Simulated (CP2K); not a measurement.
# HfH4O4 (SMILES O[Hf](O)(O)O) at GFN1-xTB

Aim: the vertical singlet–triplet gap of HfH4O4 at GFN1-xTB, from 2 runs. 

Program for the calculation: CP2K 2026.2.

2 further runs of the same task are left out: 2 set aside as unsound or not needed. Runs told in other sessions of the task aren't counted.

## 1. The structure to begin with

HfH4O4 has 9 atoms, charge 0, and is taken as a singlet. As SMILES, `O[Hf](O)(O)O`. The shape is that of a PBE0-D4/def2-TZVP optimisation. This is one conformer, not always the lowest.

Bond lengths: O1–Hf2 1.935 Å, Hf2–O3 1.935 Å, Hf2–O4 1.935 Å, Hf2–O5 1.935 Å, O1–H6 0.951 Å, O3–H7 0.951 Å, O4–H8 0.951 Å, O5–H9 0.951 Å. Angles: O1–Hf2–O3 109.7°, O1–Hf2–O4 109.3°, O1–Hf2–O5 109.3°, O3–Hf2–O4 109.3°, O3–Hf2–O5 109.3°, O4–Hf2–O5 109.7°, Hf2–O1–H6 155.7°, Hf2–O3–H7 155.6°, Hf2–O4–H8 155.7°, Hf2–O5–H9 155.6°.

## 2. The energy at GFN1-xTB

run.inp reads:

```
&GLOBAL
    PROJECT run
    RUN_TYPE ENERGY
    PRINT_LEVEL MEDIUM
&END GLOBAL

&FORCE_EVAL
    METHOD Quickstep
    &DFT
        ! Quickstep
        &QS
            METHOD XTB
            EPS_DEFAULT 1.0E-10
            &XTB
                GFN_TYPE 1
                CHECK_ATOMIC_CHARGES F
            &END XTB
        &END QS
        ! isolated system
        &POISSON
            PERIODIC NONE
            POISSON_SOLVER ANALYTIC
        &END POISSON
        &SCF
            SCF_GUESS ATOMIC
            EPS_SCF 1.0E-06
            MAX_SCF 30
            &OT
                MINIMIZER DIIS
                PRECONDITIONER FULL_SINGLE_INVERSE
            &END OT
            &OUTER_SCF
                EPS_SCF 1.0E-06
                MAX_SCF 10
            &END OUTER_SCF
        &END SCF
        ! extra output
        &PRINT
            &MOMENTS
                PERIODIC F
                REFERENCE COM
                MAX_MOMENT 1
            &END MOMENTS
            &MO_CUBES
                NLUMO 5
                NHOMO -1
                WRITE_CUBE F
            &END MO_CUBES
            &HIRSHFELD OFF
            &END HIRSHFELD
        &END PRINT
    &END DFT
    &SUBSYS
        &CELL
            ABC 14.4 14.5 13.9
            PERIODIC NONE
        &END CELL
        &COORD
            O      6.302650     7.679730     8.044900
            Hf     6.768100     7.586470     6.169200
            O      8.650410     7.973140     5.943330
            O      6.394820     5.808370     5.503880
            O      5.724510     8.884650     5.184670
            H      6.118130     7.331020     8.910070
            H      9.405330     8.515130     5.742030
            H      6.554550     5.024460     4.989930
            H      4.994670     9.475540     5.035160
        &END COORD
    &END SUBSYS
&END FORCE_EVAL
```

The run is started by

```console
OMP_NUM_THREADS=1 cp2k.psmp run.inp > run.out
```

The program printed:

```text
CP2K| version string:                                       CP2K version 2026.2
[...]
 GLOBAL| Method name                                                        CP2K
[...]
 GLOBAL| Run type                                                         ENERGY
[...]
                             - Atoms:                                          9
[...]
                             - Spherical basis functions:                     33
[...]
 Number of electrons:                                                         32
[...]
     1 OT DIIS     0.80E-01    0.0     0.37306633       -20.8027154534 -2.08E+01
[...]
     5 OT DIIS     0.80E-01    0.0     0.00000025       -22.2682377171 -7.95E-11
  *** SCF run converged in     5 steps ***
[...]
 TB_DIPOLE| Moment [Debye]          0.00050225       0.00042193       0.00073471
 TB_DIPOLE| Derivative [a.u.]       0.00000000       0.00000000       0.00000000
[...]
 ENERGY| Total FORCE_EVAL ( QS ) energy [hartree]            -22.268237717074673
[...]
```

It took 0.6 s on 1 thread of Arm Neoverse V1, shared host.

## 3. The triplet

job.inp reads:

```
&GLOBAL
   PROJECT job
   RUN_TYPE ENERGY
   PRINT_LEVEL MEDIUM
&END GLOBAL

&FORCE_EVAL
   METHOD QS
   &DFT
      MULTIPLICITY 3
      UKS T
      &QS
         METHOD XTB
         EPS_DEFAULT 1.0E-10
         &XTB
            GFN_TYPE 1
            CHECK_ATOMIC_CHARGES F
         &END XTB
      &END QS
      &POISSON
         PERIODIC NONE
         POISSON_SOLVER ANALYTIC
      &END POISSON
      &SCF
         SCF_GUESS ATOMIC
         EPS_SCF 1.0E-06
         MAX_SCF 30
         &OT
            MINIMIZER DIIS
            PRECONDITIONER FULL_SINGLE_INVERSE
         &END OT
         &OUTER_SCF
            EPS_SCF 1.0E-06
            MAX_SCF 10
         &END OUTER_SCF
      &END SCF
      &PRINT
         &MOMENTS
            PERIODIC F
            REFERENCE COM
            MAX_MOMENT 1
         &END MOMENTS
         &MO_CUBES
            NLUMO 5
            NHOMO -1
            WRITE_CUBE F
         &END MO_CUBES
         &HIRSHFELD OFF
         &END HIRSHFELD
      &END PRINT
   &END DFT
   &SUBSYS
      &CELL
         ABC 14.4 14.5 13.9
         PERIODIC NONE
      &END CELL
      &COORD
         O      6.302650     7.679730     8.044900
         Hf     6.768100     7.586470     6.169200
         O      8.650410     7.973140     5.943330
         O      6.394820     5.808370     5.503880
         O      5.724510     8.884650     5.184670
         H      6.118130     7.331020     8.910070
         H      9.405330     8.515130     5.742030
         H      6.554550     5.024460     4.989930
         H      4.994670     9.475540     5.035160
      &END COORD
   &END SUBSYS
&END FORCE_EVAL
```

The run is started by

```console
OMP_NUM_THREADS=1 cp2k.psmp job.inp > job.out
```

The program printed:

```text
CP2K| version string:                                       CP2K version 2026.2
[...]
 GLOBAL| Method name                                                        CP2K
[...]
 GLOBAL| Run type                                                         ENERGY
[...]
                             - Atoms:                                          9
[...]
                             - Spherical basis functions:                     33
[...]
 Number of electrons:                                                         17
[...]
     1 OT DIIS     0.80E-01    0.0     0.11092940       -21.4264394846 -2.14E+01
[...]
    19 OT DIIS     0.80E-01    0.0     0.00000099       -22.0541100136 -2.25E-10
  *** SCF run converged in    19 steps ***
[...]
 TB_DIPOLE| Moment [Debye]          0.00066501       0.00032652       0.00072742
 TB_DIPOLE| Derivative [a.u.]       0.00000000       0.00000000       0.00000000
[...]
 ENERGY| Total FORCE_EVAL ( QS ) energy [hartree]            -22.054110013616796
[...]
```

Run time: 1.1 s. Hardware: 1 thread of Arm Neoverse V1, shared host.

## 4. Results

At GFN1-xTB:

| quantity | value |
| --- | --- |
| singlet: total energy | -22.26824 Eh |
| singlet: dipole moment (from atomic charges alone) | 0.00 D |
| singlet: HOMO energy | -12.55 eV |
| singlet: dispersion energy | -5.39 kJ/mol |
| triplet: total energy | -22.05411 Eh |
| triplet: dipole moment (from atomic charges alone) | 0.00 D |
| triplet: HOMO energy (highest over α and β) | -6.25 eV |
| triplet: dispersion energy | -5.39 kJ/mol |
| vertical energy of the triplet above the singlet | 5.827 eV |

The method runs without spin polarisation, so open shells lack the exchange term that lowers high spin: such gaps come out too high and can have the wrong sign. At this shape the triplet lies 5.83 eV (134 kcal/mol) above the singlet.
